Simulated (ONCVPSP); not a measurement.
**Pseudopotential generation for arsenic: ONCV, PBE**

Task: generate the file, and judge it by its errors in other configurations, its logarithmic derivatives, its ghosts and its cutoff.

Program: ONCVPSP 4.0.1.1 (patched build). Reference atom: PBE, scalar-relativistic, spherical and spin-unpolarised. All values are calculated.

## 1. The atom and the settings

Typed settings, in words:

```
element                 : arsenic (As, Z = 33)
type                    : optimised norm-conserving Vanderbilt (ONCV)
frozen core             : [Ne]
valence charge          : 23
reference configuration : 3s2 3p6 3d10 4s2 4p2.5 (charge +0.5)
partial waves           : 3s+4s: rc 1.10 bohr, ncon 4, nbas 8, qcut 8.4 1/bohr, 2 projectors; 3p+4p: rc 0.85 bohr, ncon 5, nbas 9, qcut 15 1/bohr, 3 projectors, debl 2.1 Ha; 3d: rc 0.70 bohr, ncon 5, nbas 10, qcut 21.5 1/bohr, 2 projectors, debl 1.9 Ha; f scattering state at 0.03 Ha: rc 1.05 bohr, ncon 3, nbas 7, qcut 11.2 1/bohr, 2 projectors, debl 0.8 Ha
local potential         : polynomial inside 0.50 bohr (lpopt 4, dvloc0 3 Ha)
core correction         : not asked for
```

The nodes and maxima of the atom's own shells, from an earlier all-electron run, set the scale for the radii.

All-electron outer shells of the reference configuration (PBE, scalar-relativistic, ld1.x):

```tsv
shell	level (eV)	outermost node (bohr)	outermost maximum (bohr)
2s	-1491.40	0.06	0.17
2p	-1308.30	–	0.14
3s	-194.93	0.25	0.52
3p	-138.31	0.22	0.52
3d	-45.27	–	0.47
4s	-18.74	0.73	1.61
4p	-9.09	0.78	1.95
```

## 2. Generating the potential

As.dat

```
# ATOM AND REFERENCE CONFIGURATION
# atsym  z   nc   nv     iexc    psfile
  As 33.00    3    5        4      upf
#
#   n    l    f
    1    0    2.00
    2    0    2.00
    2    1    6.00
    3    0    2.00
    3    1    6.00
    3    2   10.00
    4    0    2.00
    4    1    2.50
#
# PSEUDOPOTENTIAL AND OPTIMIZATION
# lmax
    3
#
#   l,   rc,      ep,       ncon, nbas, qcut
    0    1.10    0.00    4    8    8.40
    1    0.85    0.00    5    9   15.00
    2    0.70    0.00    5   10   21.50
    3    1.05    0.03    3    7   11.20
#
# LOCAL POTENTIAL
# lloc, lpopt,  rc(5),   dvloc0
    4    4    0.50    3.00
#
# VANDERBILT-KLEINMAN-BYLANDER PROJECTORs
# l, nproj, debl
    0    2    3.70
    1    3    2.10
    2    2    1.90
    3    2    0.80
#
# MODEL CORE CHARGE
# icmod, fcfact, rcfact
    0    0.00    0.00
#
# LOG DERIVATIVE ANALYSIS
# epsh1, epsh2, depsh
   -9.00    5.00    0.04
#
# OUTPUT GRID
# rlmax, drl
    6.00    0.01
#
# TEST CONFIGURATIONS
# ncnf
    4
# nvcnf
#   n    l    f
    5
    3    0    2.00
    3    1    6.00
    3    2   10.00
    4    0    2.00
    4    1    3.00
#
    5
    3    0    2.00
    3    1    6.00
    3    2   10.00
    4    0    2.00
    4    1    2.00
#
    5
    3    0    2.00
    3    1    6.00
    3    2   10.00
    4    0    2.00
    4    1    1.00
#
    5
    3    0    2.00
    3    1    6.00
    3    2    9.00
    4    0    2.00
    4    1    3.00
#
```

Started as:

```console
oncvpsp.x < As.dat > As.out
```

Output in As.out (without the consistency checks and plot data):

```text
ONCVPSP  (Optimized Norm-Conservinng Vanderbilt PSeudopotential)
scalar-relativistic version 4.0.1.1, modified

#   n    l    f        energy (Ha)
    1    0    2.00    -4.3085634E+02
    2    0    2.00    -5.4807944E+01
    2    1    6.00    -4.8079016E+01
    3    0    2.00    -7.1636962E+00
    3    1    6.00    -5.0826464E+00
    3    2   10.00    -1.6635432E+00
    4    0    2.00    -6.8870543E-01
    4    1    2.50    -3.3413895E-01

Reference configufation results
  iterations    24
  all-electron total energy (Ha)   -2.26067586D+03

Begin loop to  construct optimized pseudo wave functions
and semi-local pseudopoentials for all angular momenta

Calculating optimized projector #   1

 for l=   0

    Fraction of norm inside rc  0.973087
    Optimizing pswf for qcut=   8.41 a_B^-1,  ecut=  35.33 Ha
    Residual kinetic energy error=  5.88D-05 Ha

    Energy error per electron        Cutoff
         Ha          eV             Ha
         0.01000     0.27211       18.78
         0.00100     0.02721       23.25
         0.00010     0.00272       27.82
         0.00001     0.00027      136.10

Calculating optimized projector #   2

 for l=   0

    Fraction of norm inside rc  0.090361
    Optimizing pswf for qcut=   8.41 a_B^-1,  ecut=  35.33 Ha
    Residual kinetic energy error=  3.11D-04 Ha

    Energy error per electron        Cutoff
         Ha          eV             Ha
         0.01000     0.27211       15.13
         0.00100     0.02721       20.63
         0.00010     0.00272       68.25
         0.00001     0.00027      182.65

   Wellstate for l =  1  n =  5
     eigenvalue =   1.7659
     asymptotic potential =   2.2659
     half-point radius =  2.5158

Calculating optimized projector #   1

 for l=   1

    Fraction of norm inside rc  0.838261
    Optimizing pswf for qcut=  14.98 a_B^-1,  ecut= 112.14 Ha
    Residual kinetic energy error=  2.00D-05 Ha

    Energy error per electron        Cutoff
         Ha          eV             Ha
         0.01000     0.27211       50.19
         0.00100     0.02721       61.11
         0.00010     0.00272       78.76
         0.00001     0.00027      214.72

Calculating optimized projector #   2

 for l=   1

    Fraction of norm inside rc  0.027782
    Optimizing pswf for qcut=  14.98 a_B^-1,  ecut= 112.14 Ha
    Residual kinetic energy error=  2.93D-06 Ha

    Energy error per electron        Cutoff
         Ha          eV             Ha
         0.01000     0.27211       37.01
         0.00100     0.02721       50.64
         0.00010     0.00272       61.91
         0.00001     0.00027       96.86

Calculating optimized projector #   3

 for l=   1

    Fraction of norm inside rc  0.027603
    Optimizing pswf for qcut=  14.98 a_B^-1,  ecut= 112.14 Ha
    Residual kinetic energy error=  5.00D-06 Ha

    Energy error per electron        Cutoff
         Ha          eV             Ha
         0.01000     0.27211       39.30
         0.00100     0.02721       52.58
         0.00010     0.00272       64.00
         0.00001     0.00027      104.52

   Wellstate for l =  2  n =  4
     eigenvalue =   0.2365
     asymptotic potential =   0.7365
     half-point radius =  4.3532

Calculating optimized projector #   1

 for l=   2

    Fraction of norm inside rc  0.614487
    Optimizing pswf for qcut=  21.48 a_B^-1,  ecut= 230.62 Ha
    Residual kinetic energy error=  4.77D-05 Ha

    Energy error per electron        Cutoff
         Ha          eV             Ha
         0.01000     0.27211      168.51
         0.00100     0.02721      197.68
         0.00010     0.00272      220.88
         0.00001     0.00027      536.01

Calculating optimized projector #   2

 for l=   2

    Fraction of norm inside rc  0.024810
    Optimizing pswf for qcut=  21.48 a_B^-1,  ecut= 230.62 Ha
    Residual kinetic energy error=  3.39D-06 Ha

    Energy error per electron        Cutoff
         Ha          eV             Ha
         0.01000     0.27211      121.20
         0.00100     0.02721      163.18
         0.00010     0.00272      195.18
         0.00001     0.00027      219.71

   Wellstate for l =  3  n =  4
     eigenvalue =   0.0300
     asymptotic potential =   0.5300
     half-point radius = 38.1011

   Wellstate for l =  3  n =  5
     eigenvalue =   0.8300
     asymptotic potential =   1.3300
     half-point radius =  6.5845

Calculating optimized projector #   1

 for l=   3

    Fraction of norm inside rc  0.000001
    Optimizing pswf for qcut=  11.20 a_B^-1,  ecut=  62.73 Ha
    Residual kinetic energy error=  1.58D-10 Ha

    Energy error per electron        Cutoff
         Ha          eV             Ha
         0.01000     0.27211        0.13
         0.00100     0.02721        0.38
         0.00010     0.00272        1.00
         0.00001     0.00027        2.94

Calculating optimized projector #   2

 for l=   3

    Fraction of norm inside rc  0.001943
    Optimizing pswf for qcut=  11.20 a_B^-1,  ecut=  62.73 Ha
    Residual kinetic energy error=  4.88D-07 Ha

    Energy error per electron        Cutoff
         Ha          eV             Ha
         0.01000     0.27211        5.13
         0.00100     0.02721       16.09
         0.00010     0.00272       33.05
         0.00001     0.00027       47.99

Construct Vanderbilt / Kleinmman-Bylander projectors

B matrix Hermiticity error, ll=   0
   1   2    1.3329E-03

  Orthonormal projector coefficients  2.2922E+01  3.8870E+00

B matrix Hermiticity error, ll=   1
   1   2    7.4408E-04
   1   3   -1.1184E-03
   2   3    8.8691E-05

  Orthonormal projector coefficients  2.6571E+01  1.0653E+01  2.1868E+00

B matrix Hermiticity error, ll=   2
   1   2    2.2745E-04

  Orthonormal projector coefficients -2.9905E+01 -6.5478E+00

B matrix Hermiticity error, ll=   3
   1   2    7.7069E-09

  Orthonormal projector coefficients -1.5857E+01 -9.2814E+00

Pseudoatom total energy -332.516671

Diagnostic tests using Vanderbilt-Kleinman-Bylander pseudopotentials
  1 or more projectors used as specified by nproj input data

   l    rcore       rmatch      e in        delta e   norm test  slope test

   0   1.1063078   1.1398977  -7.1636962   0.0000155   1.0003395   1.0003007
   0   1.1063078   1.1398977  -0.6887054   0.0000146   1.0000600   1.0000454

   1   0.8502856   0.8761021  -5.0826464  -0.0000082   1.0002994   1.0003504
   1   0.8502856   0.8761021  -0.3341389   0.0000314   1.0002197   1.0001651
   1   0.8502856   0.8761021   1.7658611   0.0003266   1.0007457   1.0007457

   2   0.7021493   0.7234680  -1.6635432  -0.0000604   1.0002709   1.0002659
   2   0.7021493   0.7234680   0.2364568  -0.0001168   1.0005523   1.0005523

   3   1.0546106   1.0866308   0.0300000  -0.0000736   1.0001016   1.0001016
   3   1.0546106   1.0866308   0.8300000  -0.0000509   1.0001212   1.0001212

 Testing for bound ghosts
   n   l    E NL Schr. Eq   E Basis Diag.   E Cutoff

   1   0       -7.163681       -7.163672    216.35
   2   0       -0.688691       -0.602169    216.35

   2   1       -5.082655       -5.082486    692.47
   3   1       -0.334108        0.297693    692.47

   3   2       -1.663604       -1.640425   1123.46

 Testing for highly-localized positive-energy ghosts
       l    <radius>/rc     E Basis Diag.   E Cutoff

Test configuration 0

   n   l     f        eae           eps        diff
   1   0  2.0000 -430.85633813
   2   0  2.0000  -54.80794436
   2   1  6.0000  -48.07901569
   3   0  2.0000   -7.16369622   -7.16368069    1.55D-05
   3   1  6.0000   -5.08264641   -5.08265456   -8.15D-06
   3   2 10.0000   -1.66354322   -1.66360366   -6.04D-05
   4   0  2.0000   -0.68870543   -0.68869080    1.46D-05
   4   1  2.5000   -0.33413895   -0.33410759    3.14D-05

    Total energies and differences
      AE_ref= -2.26067586D+03  AE_tst= -2.26067586D+03  dif=  0.00D+00
      PS_ref= -3.32516671D+02  PS_tst= -3.32516671D+02  dif=  3.07D-12
      PSP excitation error= -3.07D-12

Test configuration 1

   n   l     f        eae           eps        diff
   1   0  2.0000 -430.68474654
   2   0  2.0000  -54.63741766
   2   1  6.0000  -47.90834793
   3   0  2.0000   -6.99360286   -6.99361961   -1.68D-05
   3   1  6.0000   -4.91255763   -4.91261019   -5.26D-05
   3   2 10.0000   -1.49369658   -1.49378229   -8.57D-05
   4   0  2.0000   -0.53265325   -0.53264449    8.76D-06
   4   1  3.0000   -0.19091332   -0.19089059    2.27D-05

    Total energies and differences
      AE_ref= -2.26067586D+03  AE_tst= -2.26080651D+03  dif= -1.31D-01
      PS_ref= -3.32516671D+02  PS_tst= -3.32647328D+02  dif= -1.31D-01
      PSP excitation error=  5.28D-06

Test configuration 2

   n   l     f        eae           eps        diff
   1   0  2.0000 -431.04793338
   2   0  2.0000  -54.99773572
   2   1  6.0000  -48.26903610
   3   0  2.0000   -7.35274464   -7.35269410    5.05D-05
   3   1  6.0000   -5.27167127   -5.27161704    5.42D-05
   3   2 10.0000   -1.85213267   -1.85216815   -3.55D-05
   4   0  2.0000   -0.85830378   -0.85828332    2.05D-05
   4   1  2.0000   -0.49022998   -0.49018839    4.16D-05

    Total energies and differences
      AE_ref= -2.26067586D+03  AE_tst= -2.26047028D+03  dif=  2.06D-01
      PS_ref= -3.32516671D+02  PS_tst= -3.32311083D+02  dif=  2.06D-01
      PSP excitation error= -1.12D-05

Test configuration 3

   n   l     f        eae           eps        diff
   1   0  2.0000 -431.48242963
   2   0  2.0000  -55.42607330
   2   1  6.0000  -48.69813149
   3   0  2.0000   -7.77848885   -7.77836178    1.27D-04
   3   1  6.0000   -5.69728781   -5.69704488    2.43D-04
   3   2 10.0000   -2.27619489   -2.27618164    1.33D-05
   4   0  2.0000   -1.22918273   -1.22914751    3.52D-05
   4   1  1.0000   -0.83306953   -0.83299784    7.17D-05

    Total energies and differences
      AE_ref= -2.26067586D+03  AE_tst= -2.25981179D+03  dif=  8.64D-01
      PS_ref= -3.32516671D+02  PS_tst= -3.31652554D+02  dif=  8.64D-01
      PSP excitation error= -5.23D-05

Test configuration 4

   n   l     f        eae           eps        diff
   1   0  2.0000 -431.54171459
   2   0  2.0000  -55.54168771
   2   1  6.0000  -48.80894254
   3   0  2.0000   -7.79203305   -7.80243748   -1.04D-02
   3   1  6.0000   -5.70204567   -5.70250592   -4.60D-04
   3   2  9.0000   -2.26515239   -2.26286798    2.28D-03
   4   0  2.0000   -0.96122768   -0.96176227   -5.35D-04
   4   1  3.0000   -0.55929211   -0.55919108    1.01D-04

    Total energies and differences
      AE_ref= -2.26067586D+03  AE_tst= -2.25893856D+03  dif=  1.74D+00
      PS_ref= -3.32516671D+02  PS_tst= -3.30779958D+02  dif=  1.74D+00
      PSP excitation error=  5.83D-04
```

Wall time 10 s (1 thread of Neoverse-N1, shared host).

Partial waves on a coarse radial grid (AE all-electron, PS pseudo):

```
r (bohr)    3p AE   3p PS
   0.055  -0.4929  0.0422
   0.110  -0.7340  0.1615
   0.165  -0.4898  0.3419
   0.220  -0.0208  0.5597
   0.275   0.4634  0.7874
   0.330   0.8603  0.9980
   0.385   1.1381  1.1695
   0.440   1.3017  1.2880
   0.495   1.3711  1.3485
   0.550   1.3702  1.3542
   0.605   1.3214  1.3140
   0.660   1.2418  1.2396
   0.715   1.1449  1.1443
   0.770   1.0402  1.0399
   0.825   0.9344  0.9341
   0.880   0.8317  0.8314
   0.935   0.7348  0.7346
   0.990   0.6453  0.6452
   1.045   0.5639  0.5638
   1.100   0.4907  0.4905
   1.155   0.4255  0.4254
   1.210   0.3678  0.3677
   1.265   0.3172  0.3171
   1.320   0.2729  0.2728
   1.375   0.2343  0.2343
   1.430   0.2009  0.2008
```

## 3. The configuration tests of the same run

The tests as a table, with energies relative to 3s2 3p6 3d10 4s2 4p2.5.

| valence configuration | charge | ΔE all-electron (eV) | error AE − PS (meV) |
| --- | --- | --- | --- |
| 3s2 3p6 3d10 4s2 4p3 | 0 | -3.555 | +0.1 |
| 3s2 3p6 3d10 4s2 4p2 | +1 | 5.594 | -0.3 |
| 3s2 3p6 3d10 4s2 4p1 | +2 | 23.512 | -1.4 |
| 3s2 3p6 3d9 4s2 4p3 | +1 | 47.274 | +16 |

## 4. Logarithmic derivatives

Taken from the files of the generation run. The phase is arctan(r·R′/R) of the radial function R, unwrapped, with energies in Ha. A pole is an energy at which the radial function vanishes at the test radius. The pseudo phase is shifted by a multiple of π to meet the all-electron one at the reference energy. Levels narrower than the energy grid can be missing from the poles. The last column is the largest difference on the grid between −0.5 and +0.5 Ha.

| channel | radius (bohr) | reference (Ha) | poles AE | poles PS | window around the reference with phases within 0.05 rad (Ha) | largest difference near zero (rad) |
| --- | --- | --- | --- | --- | --- | --- |
| s | 1.12 | -0.69 | -6.63 | -6.63 | the whole range | 0.001 |
| p | 0.86 | -0.33 | -2.20 | -2.20 | the whole range | 0.000 |
| d | 0.71 | -1.66 | 3.58 | 3.58 | the whole range | 0.000 |
| f | 1.07 | 0.03 | none | none | the whole range | 0.000 |

Phases (rad) along the scan:

```
E (Ha)    s AE    s PS    f AE    f PS
 -8.96   1.007   1.007   1.329   1.329
 -8.24   0.579   0.579   1.320   1.320
 -7.52  -0.973  -0.973   1.309   1.309
 -6.80  -1.521  -1.521   1.297   1.297
 -6.08  -1.679  -1.679   1.284   1.284
 -5.36  -1.764  -1.764   1.268   1.268
 -4.64  -1.829  -1.829   1.250   1.250
 -3.92  -1.889  -1.890   1.229   1.229
 -3.20  -1.956  -1.956   1.204   1.204
 -2.48  -2.038  -2.038   1.174   1.174
 -1.76  -2.147  -2.147   1.137   1.137
 -1.04  -2.304  -2.304   1.090   1.090
 -0.32  -2.547  -2.547   1.029   1.029
  0.40  -2.917  -2.917   0.946   0.946
  1.12  -3.382  -3.384   0.830   0.830
  1.84  -3.788  -3.792   0.658   0.658
  2.56  -4.062  -4.066   0.400   0.400
  3.28  -4.236  -4.240   0.035   0.034
  4.00  -4.351  -4.356  -0.381  -0.382
  4.72  -4.431  -4.438  -0.732  -0.733
```

## 5. Convergence and ghost test

Read off the output, the cutoffs (Ha) at which the residual kinetic energy of the hardest occupied pseudo-wave falls to 1 and 0.1 mHa per electron: 198 Ha and 221 Ha.

The program's own ghost test: no bound ghost flagged; no localised positive-energy state flagged.

Cutoff (Ha) at which the first wave of each channel reaches a given error (Ha per electron):

```
  error      s      p      d    f
1.0e-02   18.8   50.2  168.5  0.1
3.2e-03   21.1   55.9  184.6  0.2
1.0e-03   23.3   61.1  197.7  0.4
3.2e-04   25.5   66.7  209.8  0.6
1.0e-04   27.8   78.8  220.9  1.0
3.2e-05   82.3  104.3  268.6  1.7
1.0e-05  136.1  214.7  536.0  2.9
```

## 6. Summary of results

```
                                                quantity                             value
  cutoffs for 1 and 0.1 mHa per electron, occupied waves                 198 Ha and 221 Ha
                                            bound ghosts                        none found
                                          GHOST(+) flags                none at low energy
                            largest test error (AE − PS)  +16 meV, for 3s2 3p6 3d9 4s2 4p3
largest phase difference near zero energy, channels read                         0.001 rad
```

**Reading.** The worst unpolarised test, 3s2 3p6 3d9 4s2 4p3, is off by 16 meV on 47.3 eV; by total energies transferability rates as good. It counts as very hard, with 198 Ha needed at the looser tolerance. At the looser tolerance the 3d wave is the slowest; 3p needs 61 Ha. No bound ghost shows below the valence levels. Near zero energy the phases of the channels with partial waves agree within 0.001 rad. These are tests on the free atom; a crystal test is still owed.
